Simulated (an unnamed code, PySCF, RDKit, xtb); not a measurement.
# CH2AlBrF+: a search for the lowest isomer, part 2 of 2

Task: start from the formula CH2AlBrF+ (charge +1), draw up candidate structures, narrow them down in stages, and characterise the one that lies lowest at 400 K.

xtb, the unnamed code and PySCF; isolated molecules. The steps go on from the part before.

### Step 12. Density, orbitals and dipole (PBE0/def2-TZVPD)

Input file input.yaml:

```yaml
crystal:
  periodic: [false, false, false]
  atoms:
    - symbol: C
      position_ang: [-1.336555, -2.646501, 1.115042]
    - symbol: Al
      position_ang: [-1.823144, -1.619383, -0.416080]
    - symbol: Br
      position_ang: [-1.913775, -0.686114, 1.758103]
    - symbol: F
      position_ang: [-2.134851, -1.122589, -1.931487]
    - symbol: H
      position_ang: [-0.295564, -2.769038, 1.442336]
    - symbol: H
      position_ang: [-2.030770, -3.336080, 1.613385]
basis:
  gaussian:
    orbitals: def2-TZVPD
total_charge: 1
hamiltonian:
  xc: pbe0
output: {forces: true, orbitals: {seedname: orbitals}}
```

Started as:

```
dft run input.yaml --threads 2 --pin off --max-ram 4350MiB --events-out events.jsonl --progress --plain --runs-dir runs
```

The program printed, shortened:

```text
Warning: RAYON_NUM_THREADS=2 ignored (pool sized by the plan → 2); use --threads N
Functional definition: PBE0
  name "PBE0"
[...]
1239 factors; their error is unknown
[...]
mean field -80410.39552253 eV, -2955.0275313292 hartree, gradient 4.4e-5 eV, S^2 0.000000; 0 other end points of the search recorded, 0 dependent functions left out
[...]
reference -80410.39555649 eV, -2955.0275325772 hartree; 32, 32 occupied and 163, 163 virtual orbitals, 1239 factors
Total energy: -80410.39555649 eV, -2955.0275325772 hartree
Atom 0 at    -1.336555    -2.646501     1.115042 Å, force    -0.009104     0.094070     0.219547 eV/Å
Atom 1 at    -1.823144    -1.619383    -0.416080 Å, force    -0.129198     0.269355    -0.418384 eV/Å
Atom 2 at    -1.913775    -0.686114     1.758103 Å, force     0.122830    -0.458793    -0.274512 eV/Å
Atom 3 at    -2.134851    -1.122589    -1.931487 Å, force     0.152438    -0.252912     0.708269 eV/Å
Atom 4 at    -0.295564    -2.769038     1.442336 Å, force    -0.328940     0.089008    -0.091809 eV/Å
Atom 5 at    -2.030770    -3.336080     1.613385 Å, force     0.191972     0.259272    -0.143111 eV/Å
Dipole moment:     0.213471    -0.660673    -0.024380 e Å
```

It took 3.6 s on 2 threads of Intel Xeon 6975P-C (Granite Rapids), shared host; peak memory 0.54 GiB.

### Step 13. Frequencies after a tight-binding relaxation (GFN2-xTB)

Input file start.xyz:

```xyz
6
c351a
C     -1.336555    -2.646501     1.115042
Al    -1.823144    -1.619383    -0.416080
Br    -1.913775    -0.686114     1.758103
F     -2.134851    -1.122589    -1.931487
H     -0.295564    -2.769038     1.442336
H     -2.030770    -3.336080     1.613385
```

Started as:

```
xtb start.xyz --gfn 2 --ohess tight --chrg 1
```

The program printed, shortened:

```text
* xtb version 6.7.1
[...]
          :  # basis functions                  30          :
[...]
          :  # electrons                        22          :
[...]
          :  Hamiltonian                  GFN2-xTB          :
[...]
          :  net charge                          1          :
          :  unpaired electrons                  0          :
[...]
   *** convergence criteria satisfied after 17 iterations ***
[...]
   *** GEOMETRY OPTIMIZATION CONVERGED AFTER 7 ITERATIONS ***
[...]
   *** convergence criteria satisfied after 3 iterations ***
[...]
         ::                     SUMMARY                     ::
         :::::::::::::::::::::::::::::::::::::::::::::::::::::
         :: total energy             -12.620613741959 Eh    ::
         :: gradient norm              0.000110546954 Eh/a0 ::
         :: HOMO-LUMO gap              2.644130836950 eV    ::
         ::.................................................::
         :: SCC energy               -12.688929483009 Eh    ::
         :: -> isotropic ES            0.151990423337 Eh    ::
         :: -> anisotropic ES         -0.006829503377 Eh    ::
         :: -> anisotropic XC         -0.005010506359 Eh    ::
         :: -> dispersion             -0.002549923942 Eh    ::
         :: repulsion energy           0.068315741049 Eh    ::
         :: add. restraining           0.000000000000 Eh    ::
         :: total charge               1.000000000000 e     ::
         :::::::::::::::::::::::::::::::::::::::::::::::::::::
[...]
        11        2.0000           -0.6538874             -17.7932 (HOMO)
        12                         -0.5567174             -15.1491 (LUMO)
[...]
     #   Z          covCN         q      C6AA      α(0)
     1   6 C        3.569    -0.093    23.175     7.007
     2  13 Al       2.297     0.617   103.960    21.965
     3  35 Br       1.664     0.146   181.046    21.695
     4   9 F        0.672    -0.077    10.053     3.743
     5   1 H        0.924     0.203     1.082     1.626
     6   1 H        0.924     0.203     1.082     1.626
[...]
          | TOTAL ENERGY              -12.620613741958 Eh   |
          | TOTAL ENTHALPY            -12.586922772890 Eh   |
          | TOTAL FREE ENERGY         -12.623352397630 Eh   |
          | GRADIENT NORM               0.000110529106 Eh/α |
[...]
```

### Step 14. Electronic excitations (TD-CAM-B3LYP/def2-SVPD)

An in-house driver calls PySCF's response routines at TD-CAM-B3LYP/def2-SVPD; it has no typed input.

The program printed:

```text
coarse grid: 29112 points
cycle   1  E = -2955.0098483739  dE = -5.017e-01  |g| = 6.243e-01  |ddm| = 2.868e+00
cycle   2  E = -2954.9449737710  dE =  6.487e-02  |g| = 9.498e-01  |ddm| = 1.458e+00
cycle   3  E = -2955.1007978122  dE = -1.558e-01  |g| = 7.762e-02  |ddm| = 7.260e-01
cycle   4  E = -2955.1018366019  dE = -1.039e-03  |g| = 2.206e-02  |ddm| = 1.219e-01
cycle   5  E = -2955.1019423487  dE = -1.057e-04  |g| = 8.137e-03  |ddm| = 3.292e-02
cycle   6  E = -2955.1019602008  dE = -1.785e-05  |g| = 3.215e-03  |ddm| = 1.183e-02
cycle   7  E = -2955.1019635536  dE = -3.353e-06  |g| = 5.646e-04  |ddm| = 4.799e-03
final grid: 58520 points
cycle   8  E = -2955.1018961867  dE = -1.919e-07  |g| = 4.210e-04  |ddm| = 1.715e-03
cycle   9  E = -2955.1018962109  dE = -2.422e-08  |g| = 4.089e-04  |ddm| = 8.498e-04
cycle  10  E = -2955.1018962355  dE = -2.461e-08  |g| = 7.154e-05  |ddm| = 3.650e-04
cycle  11  E = -2955.1018962378  dE = -2.356e-09  |g| = 3.637e-05  |ddm| = 1.422e-04
cycle  12  E = -2955.1018962388  dE = -9.604e-10  |g| = 6.848e-06  |ddm| = 1.302e-04
converged SCF energy = -2955.1018962388

Static polarisability (au): isotropic 47.900, principal 36.835 48.832 58.033

Singlet excitations
state   eV       nm        f      main configurations
  1   5.1754    239.6   0.02190   H->L 0.90, H->L+1 0.08
  2   5.2325    237.0   0.00035   H-1->L 0.89, H-1->L+1 0.09
  3   6.2572    198.1   0.00238   H->L+1 0.75, H-2->L 0.10
  4   6.3949    193.9   0.00876   H-1->L+1 0.87
  5   6.7504    183.7   0.00844   H->L+2 0.96
  6   6.8779    180.3   0.02680   H-1->L+2 0.57, H-2->L 0.35
  7   7.5413    164.4   0.09582   H-2->L 0.43, H-1->L+2 0.31, H-2->L+1 0.17
  8   8.0196    154.6   0.13608   H-2->L+1 0.62, H-5->L 0.13

Triplet excitations (Tamm-Dancoff, eV): 4.4105 4.7620 5.3388
```

The roots found:

```csv
excited state,energy (eV),strength
1,5.175,0.0219
2,5.232,0.0003
3,6.257,0.0024
4,6.395,0.0088
5,6.750,0.0084
6,6.878,0.0268
7,7.541,0.0958
8,8.020,0.1361
```

### Step 15. NMR shieldings (GIAO PBE0/pcSseg-1)

An in-house driver calls PySCF's response routines at GIAO PBE0/pcSseg-1; it has no typed input.

The program printed:

```text
coarse grid: 29112 points
cycle   1  E = -2954.5674829186  dE = -6.431e-01  |g| = 9.409e-01  |ddm| = 2.480e+00
cycle   2  E = -2954.4036831243  dE =  1.638e-01  |g| = 1.281e+00  |ddm| = 1.249e+00
cycle   3  E = -2954.6419600025  dE = -2.383e-01  |g| = 2.987e-01  |ddm| = 8.644e-01
cycle   4  E = -2954.6541021250  dE = -1.214e-02  |g| = 5.016e-02  |ddm| = 1.502e-01
cycle   5  E = -2954.6542797507  dE = -1.776e-04  |g| = 1.702e-02  |ddm| = 4.591e-02
cycle   6  E = -2954.6543440317  dE = -6.428e-05  |g| = 6.642e-03  |ddm| = 2.205e-02
cycle   7  E = -2954.6543572281  dE = -1.320e-05  |g| = 1.025e-03  |ddm| = 5.914e-03
cycle   8  E = -2954.6543574343  dE = -2.062e-07  |g| = 2.082e-04  |ddm| = 1.029e-03
final grid: 58520 points
cycle   9  E = -2954.6543123899  dE = -2.464e-08  |g| = 2.761e-04  |ddm| = 5.821e-04
cycle  10  E = -2954.6543123794  dE =  1.051e-08  |g| = 3.895e-04  |ddm| = 5.500e-04
cycle  11  E = -2954.6543124041  dE = -2.478e-08  |g| = 4.242e-05  |ddm| = 2.914e-04
cycle  12  E = -2954.6543124045  dE = -3.834e-10  |g| = 6.713e-06  |ddm| = 3.615e-05
converged SCF energy = -2954.6543124045

GIAO shielding tensors (ppm)
atom      isotropic    diamagn.    paramagn.     s11        s22        s33       span
  0 C      135.063     256.341    -121.278     84.125    117.268    203.795    119.670
  1 Al     452.662     791.547    -338.885    355.625    426.692    575.669    220.044
  2 Br    2421.600    3124.674    -703.074   1949.357   2491.099   2824.345    874.988
  3 F      355.018     465.417    -110.399    240.848    383.496    440.710    199.862
  4 H       26.056      28.415      -2.358     21.214     23.798     33.156     11.942
  5 H       26.056      25.252       0.805     21.214     23.798     33.156     11.942
```

Isotropic shieldings (absolute, not shifts; non-relativistic, which misses 10 ppm and more beside bromine and heavier atoms):

| atoms | shielding (ppm) |
| --- | --- |
| C1 | 135.1 |
| Al2 | 452.7 |
| Br3 | 2421.6 |
| F4 | 355.0 |
| H5 | 26.06 |
| H6 | 26.06 |

### Step 16. One electron fewer at the same geometry (PBE0/def2-TZVPD)

Input file input.yaml:

```yaml
crystal:
  periodic: [false, false, false]
  atoms:
    - {symbol: C, position_ang: [-1.336555, -2.646501, 1.115042]}
    - {symbol: Al, position_ang: [-1.823144, -1.619383, -0.416080]}
    - {symbol: Br, position_ang: [-1.913775, -0.686114, 1.758103]}
    - {symbol: F, position_ang: [-2.134851, -1.122589, -1.931487]}
    - {symbol: H, position_ang: [-0.295564, -2.769038, 1.442336]}
    - {symbol: H, position_ang: [-2.030770, -3.336080, 1.613385]}
basis:
  gaussian:
    orbitals: def2-TZVPD
hamiltonian:
  xc: pbe0
magnetization:
  spin_polarized: true
  initial_magnetization: 1
total_charge: 2
```

Started as:

```
dft run input.yaml --threads 2 --pin off --max-ram 4350MiB --events-out events.jsonl --progress --plain --runs-dir runs
```

The program printed:

```text
Warning: RAYON_NUM_THREADS=2 ignored (pool sized by the plan → 2); use --threads N
[... 2 set-up lines as earlier in the session ...]
  parameter a = 0.25
  parameter kappa = 0.804
  parameter beta = 0.06672455060314922
  exchange = (1 - a)*pbe_x(kappa = kappa, mu = beta*pi^2/3) + a*exact_x
  correlation = pbe_c(beta = beta)
1239 factors; their error is unknown
mean field evaluation 1: about -80366.2927 eV, gradient 8.7e1 eV
mean field evaluation 2: about -80163.2402 eV, gradient 2.0e2 eV
mean field evaluation 4: about -80380.4059 eV, gradient 4.9e1 eV
mean field evaluation 8: about -80393.0310 eV, gradient 9.7e-1 eV
mean field evaluation 16: about -80393.3640 eV, gradient 3.2e-3 eV
mean field evaluation 32: about -80393.3640 eV, gradient 8.3e-5 eV
mean field -80393.36401483 eV, -2954.4016349655 hartree, gradient 6.8e-6 eV, S^2 0.759043; 4 other end points of the search recorded, 0 dependent functions left out
reference -80393.36404685 eV, -2954.4016361424 hartree; 32, 31 occupied and 163, 164 virtual orbitals, 1239 factors
Total energy: -80393.36404685 eV, -2954.4016361424 hartree
```

Wall time 15 s (2 threads of Intel Xeon 6975P-C (Granite Rapids), shared host); peak memory 1 GiB.

Difference from the parent: 17.03 eV.

### Step 17. One electron more at the same geometry (PBE0/def2-TZVPD)

Input file input.yaml:

```yaml
basis:
  gaussian:
    orbitals: def2-TZVPD
crystal:
  periodic: [false, false, false]
  atoms:
    - symbol: C
      position_ang: [-1.336555, -2.646501, 1.115042]
    - symbol: Al
      position_ang: [-1.823144, -1.619383, -0.416080]
    - symbol: Br
      position_ang: [-1.913775, -0.686114, 1.758103]
    - symbol: F
      position_ang: [-2.134851, -1.122589, -1.931487]
    - symbol: H
      position_ang: [-0.295564, -2.769038, 1.442336]
    - symbol: H
      position_ang: [-2.030770, -3.336080, 1.613385]
magnetization:
  spin_polarized: true
  initial_magnetization: 1
hamiltonian:
  xc: {name: PBE0}
scf:
  lower_state_search: off
```

Started as:

```
dft run input.yaml --threads 2 --pin off --max-ram 4350MiB --events-out events.jsonl --progress --plain --runs-dir runs
```

The program printed, shortened:

```text
Warning: RAYON_NUM_THREADS=2 ignored (pool sized by the plan → 2); use --threads N
[... 2 set-up lines as earlier in the session ...]
[...]
1239 factors; their error is unknown
[...]
mean field -80416.50547105 eV, -2955.2520677960 hartree, gradient 6.4e-6 eV, S^2 0.755762; 0 other end points of the search recorded, 0 dependent functions left out
reference -80416.50552947 eV, -2955.2520699428 hartree; 33, 32 occupied and 162, 163 virtual orbitals, 1239 factors
Total energy: -80416.50552947 eV, -2955.2520699428 hartree
Checks for a lower state left out: stability, starts, cluster_reference, orbital_swaps, neighbouring_geometries, increment
```

Wall time 3.9 s (2 threads of Intel Xeon 6975P-C (Granite Rapids), shared host); peak memory 0.64 GiB.

Parent less the species with the added electron: 6.11 eV.

### Step 18. The triplet at the same geometry (PBE0/def2-TZVPD)

Input file input.yaml:

```yaml
basis:
  gaussian: {orbitals: def2-TZVPD}
crystal:
  periodic: [false, false, false]
  atoms:
    - {symbol: C, position_ang: [-1.336555, -2.646501, 1.115042]}
    - {symbol: Al, position_ang: [-1.823144, -1.619383, -0.416080]}
    - {symbol: Br, position_ang: [-1.913775, -0.686114, 1.758103]}
    - {symbol: F, position_ang: [-2.134851, -1.122589, -1.931487]}
    - {symbol: H, position_ang: [-0.295564, -2.769038, 1.442336]}
    - {symbol: H, position_ang: [-2.030770, -3.336080, 1.613385]}
total_charge: 1
magnetization: {spin_polarized: true, initial_magnetization: 2}
hamiltonian: {xc: pbe0}
```

Started as:

```
dft run input.yaml --threads 2 --pin off --max-ram 4350MiB --events-out events.jsonl --progress --plain --runs-dir runs
```

The program printed, shortened:

```text
Warning: RAYON_NUM_THREADS=2 ignored (pool sized by the plan → 2); use --threads N
[... 7 set-up lines as earlier in the session ...]
1239 factors; their error is unknown
mean field evaluation 1: about -80386.1324 eV, gradient 7.0e1 eV
mean field evaluation 2: about -80330.5340 eV, gradient 1.3e2 eV
mean field evaluation 4: about -80403.7608 eV, gradient 1.8e1 eV
mean field evaluation 8: about -80405.2535 eV, gradient 2.4e-1 eV
mean field evaluation 16: about -80405.5878 eV, gradient 2.2e-2 eV
mean field evaluation 32: about -80405.5762 eV, gradient 6.6e0 eV
mean field -80406.07015822 eV, -2954.8685771226 hartree, gradient 1.5e-5 eV, S^2 2.010008; 6 other end points of the search recorded, 0 dependent functions left out
reference -80406.07020464 eV, -2954.8685788286 hartree; 33, 31 occupied and 162, 164 virtual orbitals, 1239 factors
Total energy: -80406.07020464 eV, -2954.8685788286 hartree
```

Wall time 14 s (2 threads of Intel Xeon 6975P-C (Granite Rapids), shared host); peak memory 0.76 GiB.

It lies 4.33 eV above the singlet.

### Step 19. Stability of the closed-shell solution (PBE0/def2-SVP)

Input file run.py:

```python
# CH2AlBrF
from pyscf import gto, dft

system = gto.M(
    atom='''
C     -1.336555    -2.646501     1.115042
Al    -1.823144    -1.619383    -0.416080
Br    -1.913775    -0.686114     1.758103
F     -2.134851    -1.122589    -1.931487
H     -0.295564    -2.769038     1.442336
H     -2.030770    -3.336080     1.613385
''',
    charge=1,
    basis='def2-svp',
    verbose=3,
    max_memory=3100,
)

mf = dft.RKS(system)
mf.xc = 'pbe0'
mf = mf.density_fit(auxbasis='def2-universal-jkfit')
mf.max_cycle = 100
mf.grids.level = 3
mf.kernel()
if not mf.converged:
    mf = mf.newton().run(mf.mo_coeff, mf.mo_occ)

energy = mf.e_tot
print('E(%s) = %.9f' % ('PBE0', energy))
mo_i, mo_e, stable_i, stable_e = mf.stability(internal=True, external=True, return_status=True)
print('stable: internal', stable_i, 'external', stable_e)
```

Started as:

```
OMP_NUM_THREADS=2 python run.py
```

The program printed:

```text
converged SCF energy = -2954.45480069894
E(PBE0) = -2954.454800699
<class 'pyscf.df.df_jk.DFRKS'> wavefunction is stable in the internal stability analysis
<class 'pyscf.df.df_jk.DFRKS'> wavefunction is stable in the real -> complex stability analysis
<class 'pyscf.df.df_jk.DFRKS'> wavefunction is stable in the RHF/RKS -> UHF/UKS stability analysis
stable: internal True external True
```

### Step 20. Summary of results

This closing draws on all 2 parts.

```
                                                        quantity                                                                    value
                                          lowest structure found                                        [F][Al]1[CH2][Br]1 ‡, singlet, Cs
                                                   next finalist                      F[CH2][Al+][Br], singlet, 23.5 kcal/mol higher in G
                       share at equilibrium, among the finalists                                                                  100.0 %
                                                          funnel  13 starts, 11 minima at GFN2-xTB, 8 screening runs, 4 relaxed, 2 ranked
harmonic wavenumbers, lowest and highest (B3LYP-D3(BJ)/def2-SVP)                                                        143 and 3220 cm⁻¹
                             rotational constants, same geometry                                            0.2983, 0.06306, 0.05261 cm⁻¹
                                   HOMO energy (PBE0/def2-TZVPD)                                                                -14.69 eV
                                   LUMO energy (PBE0/def2-TZVPD)                                                                 -7.97 eV
                                 HOMO–LUMO gap (PBE0/def2-TZVPD)                                                                  6.72 eV
                      lowest excitation (TD-CAM-B3LYP/def2-SVPD)                                                      5.18 eV (f = 0.022)
                    strongest of the states computed, same level                                                      8.02 eV (f = 0.136)
             lowest triplet excitation, same level, Tamm-Dancoff                                                                  4.41 eV
                                      vertical ionisation energy                                                                 17.03 eV
                  vertical recombination energy (electron added)                                                                  6.11 eV
                                   vertical triplet less singlet                                                                 +4.33 eV
```

`[F][Al]1[CH2][Br]1` ‡ comes out lowest. Among the finalists first place is clear (23.5 kcal/mol); structures outside the list aren't covered. B3LYP-D3(BJ)/def2-SVP, HF/def2-TZVP and MP2/def2-TZVP already put its bonding pattern lowest among the structures in one piece. Lowest found is not proven lowest: the search is finite, and each finalist counts with one conformer. Patterns outside the rules of the enumeration were met only by chance.

‡ marks the bonded skeleton alone, with all bonds drawn single: no Lewis structure was assigned that passes a check against the bond lengths.
